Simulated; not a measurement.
# GaAs: the cost of one run

Program: an electronic-structure code. Level of theory: DFT PBE+D3(BJ), scalar-relativistic, plane waves, PAW. These are calculated values, not measurements.

8 further runs of the same task are left out: 8 set aside as unsound or not needed. Runs told in other sessions of the task aren't counted.

## 1. The system as given

The structure is trigonal, space group P3m1 (No. 156). Conventional cell: a = 4.024 Å, b = 4.024 Å, c = 28.000 Å, α = 90.00°, β = 90.00°, γ = 120.00°. Ga (site symmetry 3m) has 3 As at 2.40 Å in its first shell of neighbours. As (site symmetry 3m) has 3 Ga at 2.40 Å in its first shell of neighbours.

Structure file:

```
Ga As
1.0
     4.02415    0.00000    0.00000
    -2.01208    3.48502    0.00000
     0.00000    0.00000   28.00000
Ga As
1 1
Direct
  0.33333 0.66667 0.51049
  0.66667 0.33333 0.48951
```

This sheet was relaxed beforehand with the same method; its gap on the mesh is 1.23 eV.

## 2. Plan of the scan

Atoms count from 1 in the order of the input.

The upper layer of a bilayer is slid over the lower one; relaxed at each slide: the heights of all atoms; the origin of the map has As4 above Ga1.

The axes are (1) slide of the upper layer along the first cell vector, from As4 above Ga1: 9 values from 0.000 to 0.889, periodic; (2) slide of the upper layer along the second cell vector, from As4 above Ga1: 9 values from 0.000 to 0.889, periodic.

Relaxed at each point: the heights of all atoms. Points are written as (first, second).

The two vectors of the plane (Å): (4.024, 0.000, 0.000); (-2.012, 3.485, 0.000).

## 3. Point (2/9, 4/9) of the map's two axes

File input.yaml:

```yaml
crystal:
  lattice:
    - [4.0241507803, 0.0, 0.0]
    - [-2.0120753902, 3.4850168044, 0.0]
    - [0.0, 0.0, 18.6752061101]
  atoms:
    - { symbol: Ga, position: [0.3333333333, 0.6666666667, 0.2780013816] }
    - { symbol: As, position: [0.6666666667, 0.3333333333, 0.240961196] }
    - { symbol: Ga, position: [0.8888888889, 0.7777777778, 0.4623629646] }
    - { symbol: As, position: [0.5555555556, 1.1111111111, 0.4261146384] }
basis:
  ecutwfc: 420
kpoints:
  mp_grid: { grid: [9, 9, 1] }
hamiltonian:
  xc: pbe
  pseudopotentials: { kind: paw, paw: { folder: soft_1 } }
  dispersion: d3bj
scf:
  occupations: { method: gaussian, width: 0.05 }
output:
  forces: true
  eigenvalues: true
  write_density: true
  write_potential: true
  elf: true
  volumetric_format: npy
relax:
  adjacent_minimum: "off"
  f_tol: 0.003
  max_steps: 20
  constraints: [{ site: 1 }, { sites: [0, 2, 3], fix: xy }]
efield:
  axis: 3
  dipole_correction: true
  ramp_width: 0.04
```

Command:

```
> dft run input.yaml --threads 1 --pin off --max-ram 3072MiB --backend cpu --events-out ev --progress --plain --runs-dir out
```

What time and memory should one allow on 1 thread of Intel Xeon Platinum 8488C (Sapphire Rapids), shared host?

About 92 s, with a peak of 0.59 GiB.
